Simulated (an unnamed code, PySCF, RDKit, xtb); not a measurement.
# Which structure has the formula CH3ClCuSn+?

Only the formula CH3ClCuSn+ is given (charge +1). Aim: find the structure of lowest free energy at 298.15 K, then its properties.

Plan: many cheap relaxations first (GFN2-xTB), then density-functional screening, relaxation at BLYP-D3(BJ)/def2-SVP, vibrations and a final energy. The numbers are computed, not measured.

6 further runs of the same task are left out: 6 set aside as unsound or not needed.

### 1 Drawing up candidates

A program enumerates the bonding patterns with one Lewis structure each (two rings at most, one unusual centre or charged pair), with their diastereomers. O–O, O–halogen and N–halogen bonds and N–N–N chains are not drawn. That gives 12 candidates.

| label | SMILES | spin |
| --- | --- | --- |
| c068 | Cl[CH+][SnH2][Cu] | singlet |
| c107 | Cl[C@H]([Cu])[SnH2+] | singlet |
| c246 | [CH2+][Sn@H]([Cl])[Cu] | singlet |
| c268 | [Cl][Cu-][CH+][SnH2+] | singlet |
| c435 | [CH2+][Cu-][SnH+][Cl] | singlet |
| c538 | Cl[CH+][Cu-][SnH2+] | singlet |
| c569 | [Cl][SnH2][CH+][Cu] | singlet |
| c753 | [CH2+][SnH+][Cu-][Cl] | singlet |
| c790 | Cl[C+]([Cu])[SnH3] | singlet |
| c850 | [Cl][SnH+][CH2][Cu] | singlet |
| c864 | Cl[CH2][SnH+][Cu] | singlet |
| c943 | [CH3][Sn+]([Cl])[Cu] | singlet |

Candidates are built by distance geometry, with a force field where one applies, in up to four conformers (letters a to d). 16 starts with atoms placed at random are added, to find patterns that the rules miss.

### 2 Cheap relaxation of all starts

All 40 starts are relaxed the same way. One of them, c943a (enumerated, embedded by distance geometry and UFF), in full:

The input, start.xyz:

```xyz
7
c943a
C     -0.311691     1.963037     1.514863
Cl    -1.375411    -1.560626     0.182778
Cu     2.860006    -0.599611     0.976691
Sn     0.050122     0.353830     0.197236
H      0.600433     2.072953     2.166533
H     -0.472712     2.908521     0.927489
H     -1.219011     1.761660     2.115386
```

The run is started by

```bash
$ xtb start.xyz --gfn 2 --opt --chrg 1
```

Log, shortened:

```text
* xtb version 6.7.1
[...]
          :  # basis functions                  37          :
[...]
          :  # electrons                        28          :
[...]
          :  Hamiltonian                  GFN2-xTB          :
[...]
          :  net charge                          1          :
          :  unpaired electrons                  0          :
[...]
   *** convergence criteria satisfied after 21 iterations ***
[...]
   *** GEOMETRY OPTIMIZATION CONVERGED AFTER 15 ITERATIONS ***
[...]
   *** convergence criteria satisfied after 3 iterations ***
[...]
         ::                     SUMMARY                     ::
         :::::::::::::::::::::::::::::::::::::::::::::::::::::
         :: total energy             -13.825339584864 Eh    ::
         :: gradient norm              0.000653122064 Eh/a0 ::
         :: HOMO-LUMO gap              3.241123394259 eV    ::
         ::.................................................::
         :: SCC energy               -13.882169933751 Eh    ::
         :: -> isotropic ES            0.077737319680 Eh    ::
         :: -> anisotropic ES         -0.009823701864 Eh    ::
         :: -> anisotropic XC         -0.003747201538 Eh    ::
         :: -> dispersion             -0.004343815288 Eh    ::
         :: repulsion energy           0.056830348887 Eh    ::
         :: add. restraining           0.000000000000 Eh    ::
         :: total charge               1.000000000000 e     ::
         :::::::::::::::::::::::::::::::::::::::::::::::::::::
[...]
        14        2.0000           -0.5615277             -15.2799 (HOMO)
        15                         -0.4424186             -12.0388 (LUMO)
[...]
          | TOTAL ENERGY              -13.825339584864 Eh   |
          | GRADIENT NORM               0.000653122064 Eh/α |
          | HOMO-LUMO GAP               3.241123394259 eV   |
           -------------------------------------------------
[...]
```

### 3 Distinct minima at GFN2-xTB

38 of the 40 relaxations converged; 10 ended on a minimum already found. 28 distinct structures remain, the lowest 22 here:

| label | start | SMILES after | spin | energy (kcal/mol) | note |
| --- | --- | --- | --- | --- | --- |
| c943a | drawn | [CH3][Sn+]([Cl])[Cu] | singlet | 0.0 |  |
| c386 | random | [CH2]1[Cl][Sn]1.[CuH] ‡ | singlet | 2.9 | fell apart |
| c779 | random | [CH2]1[Cl][Sn][CuH]1 ‡ | singlet | 3.8 |  |
| c406 | random | [ClH][Cu][CH2][Sn] ‡ | singlet | 13.0 |  |
| c835 | random | [ClH][Cu][CH2][Sn] ‡ | singlet | 13.0 |  |
| c678 | random | [ClH][Sn][CH2][Cu] ‡ | singlet | 19.8 |  |
| c681 | random | [ClH][Sn][CH2][Cu] ‡ | singlet | 19.8 |  |
| c262 | random | [ClH][Sn][CH2][Cu] ‡ | singlet | 19.9 |  |
| c617 | random | [H]1[H][Cu]1[CH]1[Cl][Sn]1 ‡ | singlet | 33.0 |  |
| c246a | drawn | [Cl][SnH+][CH2][Cu] | singlet | 34.3 | bonds changed |
| c189 | random | [Cl][CH][Sn].[CuH2] ‡ | singlet | 35.2 | fell apart |
| c850a | drawn | [Cl][SnH+][CH2][Cu] | singlet | 35.5 |  |
| c864a | drawn | [Cu][SnH]1[CH2][Cl]1 ‡ | singlet | 40.7 | bonds changed |
| c753d | drawn | [CH2][SnH][Cl][Cu] ‡ | singlet | 43.0 | bonds changed |
| c753b | drawn | [CH2][SnH][Cl][Cu] ‡ | singlet | 43.0 | bonds changed |
| c107a | drawn | [CH]1[Cl][CuH]1.[SnH] ‡ | singlet | 45.8 | loosely bound |
| c753a | drawn | [CH2][SnH][Cl][Cu] ‡ | singlet | 47.3 | bonds changed |
| c435b | drawn | [CH2][Cu][SnH][Cl] ‡ | singlet | 62.0 |  |
| c435d | drawn | [CH2][Cu][SnH][Cl] ‡ | singlet | 62.2 |  |
| c435a | drawn | [CH2][Cu][SnH][Cl] ‡ | singlet | 62.5 |  |
| c268c | drawn | [Cu][CH]1[Cl][SnH2]1 ‡ | singlet | 76.0 | bonds changed |
| c538c | drawn | [Cl][CH][Cu][SnH2] ‡ | singlet | 77.0 |  |

‡ marks the bonded skeleton alone, with all bonds drawn single: no Lewis structure was assigned that passes a check against the bond lengths.

### 4 Second filter: single points

A choice of the minima (the low ones first, few conformers of a pattern, up to a cap) and the lowest that fell apart get a single point at r2SCAN-D4/def2-SVP on the tight-binding geometry, and one at HF/STO-3G for comparison. The lowest singlets are also tried as triplets at the same geometry (label ending in t). Within 25 kcal/mol but not screened, among others: c262. The first, c943a:

The input, input.yaml:

```yaml
crystal:
  periodic: [false, false, false]
  atoms:
    - {symbol: C, position_ang: [-0.328469, 1.976403, 1.625361]}
    - {symbol: Cl, position_ang: [-1.366287, -1.049153, 0.273308]}
    - {symbol: Cu, position_ang: [2.764433, -0.957747, 0.171956]}
    - {symbol: Sn, position_ang: [0.536989, 0.131043, 0.753848]}
    - {symbol: H, position_ang: [0.312220, 2.432836, 2.379509]}
    - {symbol: H, position_ang: [-0.500736, 2.689140, 0.816145]}
    - {symbol: H, position_ang: [-1.286414, 1.677243, 2.060850]}
basis:
  gaussian:
    orbitals: def2-SVP
total_charge: 1
hamiltonian:
  xc: {name: r2SCAN}
  dispersion: d4
scf:
  lower_state_search: off
output:
  orbitals: {seedname: orbitals}
```

The run is started by

```bash
$ dft run input.yaml --threads 2 --pin off --max-ram 4350MiB --events-out events.jsonl --progress --plain --runs-dir runs
```

Log, shortened:

```text
Warning: RAYON_NUM_THREADS=2 ignored (pool sized by the plan → 2); use --threads N
Functional definition: r2SCAN
  name "r2SCAN"
[...]
1202 factors; their error is unknown
[...]
mean field -64064.41193603 eV, -2354.3237142312 hartree, gradient 1.4e-6 eV, S^2 0.000000; 0 other end points of the search recorded, 0 dependent functions left out
reference -64064.41196896 eV, -2354.3237154412 hartree; 38, 38 occupied and 66, 66 virtual orbitals, 1202 factors
Total energy: -64064.44970755 eV, -2354.3251023088 hartree
Checks for a lower state left out: stability, starts, cluster_reference, orbital_swaps, neighbouring_geometries, increment
```

Wall time 2.8 s (2 threads of Intel Xeon Platinum 8259CL at 2.50GHz (Skylake/Cascade Lake), shared host); peak memory 0.16 GiB.

Relative energies in kcal/mol, each column from its lowest structure that stays in one piece:

| label | SMILES | spin | GFN2-xTB | HF/STO-3G | r2SCAN-D4/def2-SVP |
| --- | --- | --- | --- | --- | --- |
| c943a | [CH3][Sn+]([Cl])[Cu] | singlet | 0.0 | 0.0 | 0.0 |
| c406 | [ClH][Cu][CH2][Sn] ‡ | singlet | 13.0 | 139.1 | 23.9 |
| c835 | [ClH][Cu][CH2][Sn] ‡ | singlet | 13.0 | 138.9 | 23.9 |
| c681 | [ClH][Sn][CH2][Cu] ‡ | singlet | 19.8 | 60.5 | 32.8 |
| c678 | [ClH][Sn][CH2][Cu] ‡ | singlet | 19.8 | 62.8 | 33.1 |
| c779 | [CH2]1[Cl][Sn][CuH]1 ‡ | singlet | 3.8 | 63.1 | 45.4 |
| c943at | [CH3][Sn+]([Cl])[Cu] | triplet | – | – | 58.8 |
| c406t | [ClH][Cu][CH2][Sn] ‡ | triplet | – | – | 60.5 |
| c386 | [CH2]1[Cl][Sn]1.[CuH] ‡ | singlet | 2.9 | 81.6 | 64.0 |

‡ marks the bonded skeleton alone, with all bonds drawn single: no Lewis structure was assigned that passes a check against the bond lengths.

Measured from c943a, GFN2-xTB misplaces c779 by 42 kcal/mol against r2SCAN-D4/def2-SVP, so minima dropped on its energies alone could hide the lowest isomer.

### 5 Patterns that tight binding lost

Some ordinary bonding patterns rearranged or fell apart under GFN2-xTB. Their starts are relaxed at r2SCAN-D4/def2-SVP instead (label ending in r). The first, c246ar:

The input, input.yaml:

```yaml
crystal:
  periodic: [false, false, false]
  atoms:
    - symbol: C
      position_ang: [0.295591, 1.137299, 0.263473]
    - symbol: Cl
      position_ang: [-3.163177, 1.337624, -0.830202]
    - symbol: Cu
      position_ang: [0.247929, 1.867600, -3.339247]
    - symbol: Sn
      position_ang: [-1.006814, 2.278181, -0.978480]
    - symbol: H
      position_ang: [1.334143, 1.455600, 0.392984]
    - symbol: H
      position_ang: [-0.058280, 0.282153, 0.862601]
    - symbol: H
      position_ang: [-1.024289, 3.926554, -0.405770]
basis:
  gaussian:
    orbitals: def2-SVP
total_charge: 1
magnetization:
  spin_polarized: false
  initial_magnetization: 0
hamiltonian:
  xc: r2scan
  dispersion: d4
scf:
  lower_state_search: off
relax:
  f_tol: 0.01
output:
  orbitals: {seedname: orbitals}
```

The run is started by

```bash
$ dft run input.yaml --threads 2 --pin off --max-ram 4350MiB --events-out events.jsonl --progress --plain --runs-dir runs
```

Log, shortened:

```text
Warning: RAYON_NUM_THREADS=2 ignored (pool sized by the plan → 2); use --threads N
[...]
[... 2 set-up lines as earlier in the session ...]
[...]
1202 factors; their error is unknown
[...]
mean field -64061.21176486 eV, -2354.2061101099 hartree, gradient 2.3e-6 eV, S^2 0.000000; 0 other end points of the search recorded, 0 dependent functions left out
[...]
reference -64061.21179485 eV, -2354.2061112117 hartree; 38, 38 occupied and 66, 66 virtual orbitals, 1202 factors
[...]
Atom 3 at    -1.192468     2.510039    -0.444277 Å, force    -0.003112     0.009156     0.004605 eV/Å
Atom 4 at     1.248427     1.587272     0.242836 Å, force     0.001618    -0.000136    -0.002490 eV/Å
Atom 5 at     0.039725     0.185350     0.085053 Å, force     0.001709    -0.003296    -0.003202 eV/Å
Atom 6 at    -1.277593     4.200691    -0.576469 Å, force     0.002498    -0.008677    -0.003044 eV/Å
Dipole moment:     0.913238     0.034347    -0.323534 e Å
Checks for a lower state left out: stability, starts, cluster_reference, orbital_swaps, neighbouring_geometries, increment
```

It took 48 s on 2 threads of Intel Xeon Platinum 8259CL at 2.50GHz (Skylake/Cascade Lake), shared host; peak memory 0.18 GiB.

Energies at r2SCAN-D4/def2-SVP after that relaxation, from the lowest structure of the screen (which was not relaxed at this level):

| label | SMILES | spin | energy (kcal/mol) |
| --- | --- | --- | --- |
| c246ar | [Cl][SnH]1[CH2][Cu]1 ‡ | singlet | 26.9 |

‡ marks the bonded skeleton alone, with all bonds drawn single: no Lewis structure was assigned that passes a check against the bond lengths.

### 6 Relaxing the best candidates

3 candidates are relaxed at BLYP-D3(BJ)/def2-SVP (chosen among the lowest in one piece). The first, c943a:

The input, input.yaml:

```yaml
crystal:
  periodic: [false, false, false]
  atoms:
    - symbol: C
      position_ang: [-0.328469, 1.976403, 1.625361]
    - symbol: Cl
      position_ang: [-1.366287, -1.049153, 0.273308]
    - symbol: Cu
      position_ang: [2.764433, -0.957747, 0.171956]
    - symbol: Sn
      position_ang: [0.536989, 0.131043, 0.753848]
    - symbol: H
      position_ang: [0.312220, 2.432836, 2.379509]
    - symbol: H
      position_ang: [-0.500736, 2.689140, 0.816145]
    - symbol: H
      position_ang: [-1.286414, 1.677243, 2.060850]
basis:
  gaussian:
    orbitals: def2-SVP
hamiltonian:
  xc: {name: BLYP}
  dispersion: d3bj
scf:
  lower_state_search: "off"
total_charge: 1
relax:
  f_tol: 0.003
```

The run is started by

```bash
$ dft run input.yaml --threads 2 --pin off --max-ram 4350MiB --events-out events.jsonl --progress --plain --runs-dir runs
```

Log, shortened:

```text
Warning: RAYON_NUM_THREADS=2 ignored (pool sized by the plan → 2); use --threads N
[...]
Functional definition: BLYP
  name "BLYP"
[...]
1202 factors; their error is unknown
[...]
mean field -64064.41801932 eV, -2354.3239377877 hartree, gradient 7.2e-6 eV, S^2 0.000000; 0 other end points of the search recorded, 0 dependent functions left out
[...]
reference -64064.41842346 eV, -2354.3239526398 hartree; 38, 38 occupied and 66, 66 virtual orbitals, 1202 factors
[...]
Atom 3 at     0.507025     0.174065     0.761785 Å, force    -0.000355     0.000121     0.000102 eV/Å
Atom 4 at     0.225933     2.236524     2.537214 Å, force     0.000033    -0.000149     0.000145 eV/Å
Atom 5 at    -0.194998     2.807674     0.864292 Å, force    -0.000097     0.000223    -0.000401 eV/Å
Atom 6 at    -1.402583     1.807943     1.809619 Å, force     0.000643     0.000103    -0.000293 eV/Å
Dipole moment:     0.874154     0.321019    -0.016562 e Å
Checks for a lower state left out: stability, starts, cluster_reference, orbital_swaps, neighbouring_geometries, increment
```

It took 76 s on 2 threads of Intel Xeon Platinum 8259CL at 2.50GHz (Skylake/Cascade Lake), shared host; peak memory 0.16 GiB.

Energy change by step (eV): 0.0000, -0.0984, -0.1041, -0.1044, -0.1047, -0.1047, -0.1047, -0.1047, -0.1047, -0.1048, -0.1048, -0.1048, -0.1048, -0.1047, -0.1049, -0.1049, -0.1049, -0.1049, -0.1049, -0.1049, -0.1048, -0.1049, -0.1049, -0.1050, -0.1050, -0.1050, -0.1050, -0.1050, -0.1050, -0.1050.

After the run. Bond lengths: C1–Sn4 2.183 Å, Cl2–Sn4 2.360 Å, Cu3–Sn4 2.457 Å, C1–H5 1.107 Å, C1–H6 1.108 Å, C1–H7 1.105 Å. Angles: C1–Sn4–Cl2 106.2°, C1–Sn4–Cu3 141.9°, Cl2–Sn4–Cu3 111.9°, Sn4–C1–H5 108.0°, Sn4–C1–H6 107.4°, Sn4–C1–H7 107.2°, H5–C1–H6 110.3°, H5–C1–H7 112.1°, H6–C1–H7 111.7°.

### 7 Ranking at BLYP-D3(BJ)/def2-SVP

| label | spin | r2SCAN-D4/def2-SVP (kcal/mol) | BLYP-D3(BJ)/def2-SVP, relaxed (kcal/mol) | time | note |
| --- | --- | --- | --- | --- | --- |
| c943a | singlet | 0.0 | 0.0 | 76 s |  |
| c406 | singlet | 23.9 | 14.4 | 53 s | rearranged to [ClH][Cu]1[CH2][Sn]1 ‡ |
| c835 | singlet | 23.9 | 14.4 | 77 s | same minimum as c406 |

‡ marks the bonded skeleton alone, with all bonds drawn single: no Lewis structure was assigned that passes a check against the bond lengths.

c943a: Bond lengths: C1–Sn4 2.183 Å, Cl2–Sn4 2.360 Å, Cu3–Sn4 2.457 Å, C1–H5 1.107 Å, C1–H6 1.108 Å, C1–H7 1.105 Å. Angles: C1–Sn4–Cl2 106.2°, C1–Sn4–Cu3 141.9°, Cl2–Sn4–Cu3 111.9°, Sn4–C1–H5 108.0°, Sn4–C1–H6 107.4°, Sn4–C1–H7 107.2°, H5–C1–H6 110.3°, H5–C1–H7 112.1°, H6–C1–H7 111.7°.

c406: Bond lengths: C1–Cu3 1.949 Å, Cl2–Cu3 2.343 Å, C1–Sn4 2.121 Å, C1–H5 1.113 Å, C1–H6 1.113 Å, Cl2–H7 1.313 Å. Angles: C1–Cu3–Cl2 176.2°, Cu3–C1–Sn4 91.2°, Cu3–C1–H5 106.7°, Cu3–C1–H6 106.7°, Sn4–C1–H5 118.5°, Sn4–C1–H6 119.0°, Cu3–Cl2–H7 100.4°, H5–C1–H6 111.0°.

c835: Bond lengths: C1–Cu3 1.949 Å, Cl2–Cu3 2.343 Å, C1–Sn4 2.121 Å, C1–H5 1.112 Å, Cl2–H6 1.312 Å, C1–H7 1.113 Å. Angles: C1–Cu3–Cl2 176.2°, Cu3–C1–Sn4 91.2°, Cu3–C1–H5 106.7°, Cu3–C1–H7 106.7°, Sn4–C1–H5 119.0°, Sn4–C1–H7 118.5°, Cu3–Cl2–H6 100.5°, H5–C1–H7 111.0°.

### 8 Vibrations and thermal terms

The lowest few in one piece go on as finalists. Harmonic vibrations at BLYP-D3(BJ)/def2-SVP test each finalist and give the zero-point energy and the thermal terms. The first, c943a:

The input, input.yaml:

```yaml
crystal:
  periodic: [false, false, false]
  atoms:
    - {symbol: C, position_ang: [-0.333135, 2.001227, 1.611097]}
    - {symbol: Cl, position_ang: [-1.303657, -1.310553, 0.467293]}
    - {symbol: Cu, position_ang: [2.633151, -0.817115, 0.029677]}
    - {symbol: Sn, position_ang: [0.507025, 0.174065, 0.761785]}
    - {symbol: H, position_ang: [0.225933, 2.236524, 2.537214]}
    - {symbol: H, position_ang: [-0.194998, 2.807674, 0.864292]}
    - {symbol: H, position_ang: [-1.402583, 1.807943, 1.809619]}
basis:
  gaussian:
    orbitals: def2-SVP
total_charge: 1
hamiltonian:
  xc: {name: BLYP}
  dispersion: d3bj
scf:
  lower_state_search: off
phonons: {}
```

The run is started by

```bash
$ dft run input.yaml --threads 2 --pin off --max-ram 4350MiB --events-out events.jsonl --progress --plain --runs-dir runs
```

Log, shortened:

```text
Warning: RAYON_NUM_THREADS=2 ignored (pool sized by the plan → 2); use --threads N
[... 2 set-up lines as earlier in the session ...]
[...]
1202 factors; their error is unknown
[...]
mean field -64064.52203937 eV, -2354.3277604542 hartree, gradient 3.3e-6 eV, S^2 0.000000; 0 other end points of the search recorded, 0 dependent functions left out
[...]
reference -64064.52244254 eV, -2354.3277752704 hartree; 38, 38 occupied and 66, 66 virtual orbitals, 1202 factors
[...]
Atom 5 at    -0.194998     2.807674     0.864292 Å, force    -0.000096     0.000229    -0.000391 eV/Å
Atom 6 at    -1.402583     1.807943     1.809619 Å, force     0.000631     0.000097    -0.000286 eV/Å
Dipole moment:     0.874154     0.321019    -0.016562 e Å
Vibrations: 13.98 66.42 88.27 123.83 213.35 373.01 469.24 696.58 747.62 1145.49 1364.94 1366.44 2968.56 3080.95 3111.64 cm⁻¹, zero-point energy 0.981353 eV
Checks for a lower state left out: stability, starts, cluster_reference, orbital_swaps, neighbouring_geometries, increment
```

It took 80 s on 2 threads of Intel Xeon Platinum 8259CL at 2.50GHz (Skylake/Cascade Lake), shared host; peak memory 0.16 GiB.

### 9 Thermal terms of the finalists

At 298.15 K and 1 atm, ideal gas, rigid rotor and harmonic oscillator:

| label | SMILES | spin | point group | lowest mode (cm⁻¹) | zero-point (kcal/mol) | G − E (kcal/mol) |
| --- | --- | --- | --- | --- | --- | --- |
| c943a | [CH3][Sn+]([Cl])[Cu] | singlet | C1 | 14 | 22.6 | -0.2 |
| c406 | [ClH][Cu]1[CH2][Sn]1 ‡ | singlet | C1 | 41 | 19.7 | -3.3 |

Chiral structures get −RT ln 2 for their mirror image.

‡ marks the bonded skeleton alone, with all bonds drawn single: no Lewis structure was assigned that passes a check against the bond lengths.

### 10 Energies at the top level

Each finalist gets a single point at CCSD(T)/def2-SVP + MP2/def2-TZVPP - MP2/def2-SVP.

c943a, CCSD(T)/def2-SVP:

Changes to input.yaml since step 8:

```diff
@@ -11,10 +11,4 @@
 basis:
-  gaussian:
-    orbitals: def2-SVP
+  gaussian: {orbitals: def2-SVP}
 total_charge: 1
-hamiltonian:
-  xc: {name: BLYP}
-  dispersion: d3bj
-scf:
-  lower_state_search: off
-phonons: {}
+correlation: {method: ccsd_t, frozen_orbitals: {C: 1, H: 0, Cl: 5, Cu: 5, Sn: 4}}
```

The run is started by

```bash
$ dft run input.yaml --threads 2 --pin off --max-ram 4350MiB --events-out events.jsonl --progress --plain --runs-dir runs
```

Log, shortened:

```text
Warning: RAYON_NUM_THREADS=2 ignored (pool sized by the plan → 2); use --threads N
Functional definition: HF
  name "HF"
[...]
1150 factors; integrals over basis functions are off by at most 1.2e-3 eV
[...]
mean field -63969.40000241 eV, -2350.8320900720 hartree, gradient 2.0e-6 eV, S^2 0.000000; 0 other end points of the search recorded, 0 dependent functions left out
15 core orbitals not correlated, not the lowest: weight in the atoms' cores, before any rotation towards them, 1.000 or more for the frozen orbitals, at most 0.000 for the correlated occupied ones
reference -63969.40000241 eV, -2350.8320900720 hartree; 23, 23 occupied and 66, 66 virtual orbitals, 1150 factors
second order -20.09039141 eV of doubles, -0.00000000 eV of singles
cycle   1  -18.95948076 eV  change     1.1e0 eV  update   1.7e-1
[...]
cycle  14  -19.94995095 eV  change    6.9e-6 eV  update   3.1e-5
perturbative correction -0.75763783 eV, -0.0278426767 hartree
Total energy: -63990.10759119 eV, -2351.5930799236 hartree
```

It took 23 s on 2 threads of Intel Xeon Platinum 8259CL at 2.50GHz (Skylake/Cascade Lake), shared host; peak memory 0.53 GiB.

### 11 c943a at MP2/def2-TZVPP

Changes to input.yaml since step 10:

```diff
@@ -11,4 +11,4 @@
 basis:
-  gaussian: {orbitals: def2-SVP}
+  gaussian: {orbitals: def2-TZVPP}
 total_charge: 1
-correlation: {method: ccsd_t, frozen_orbitals: {C: 1, H: 0, Cl: 5, Cu: 5, Sn: 4}}
+correlation: {method: mp2, frozen_orbitals: {C: 1, H: 0, Cl: 5, Cu: 5, Sn: 4}}
```

The run is started by

```bash
$ dft run input.yaml --threads 2 --pin off --max-ram 4350MiB --events-out events.jsonl --progress --plain --runs-dir runs
```

Log, shortened:

```text
Warning: RAYON_NUM_THREADS=2 ignored (pool sized by the plan → 2); use --threads N
[... 2 set-up lines as earlier in the session ...]
[...]
1591 factors; integrals over basis functions are off by at most 1.2e-3 eV
[...]
mean field -63981.35917126 eV, -2351.2715814211 hartree, gradient 1.5e-6 eV, S^2 0.000000; 0 other end points of the search recorded, 0 dependent functions left out
15 core orbitals not correlated, not the lowest: weight in the atoms' cores, before any rotation towards them, 1.000 or more for the frozen orbitals, at most 0.000 for the correlated occupied ones
reference -63981.35917126 eV, -2351.2715814211 hartree; 23, 23 occupied and 191, 191 virtual orbitals, 1591 factors
second order -40.96152669 eV of doubles, -0.00000000 eV of singles
Total energy: -64022.32069795 eV, -2352.7768897621 hartree
```

It took 12 s on 2 threads of Intel Xeon Platinum 8259CL at 2.50GHz (Skylake/Cascade Lake), shared host; peak memory 0.61 GiB.

(Continued in part 2 of 2.)
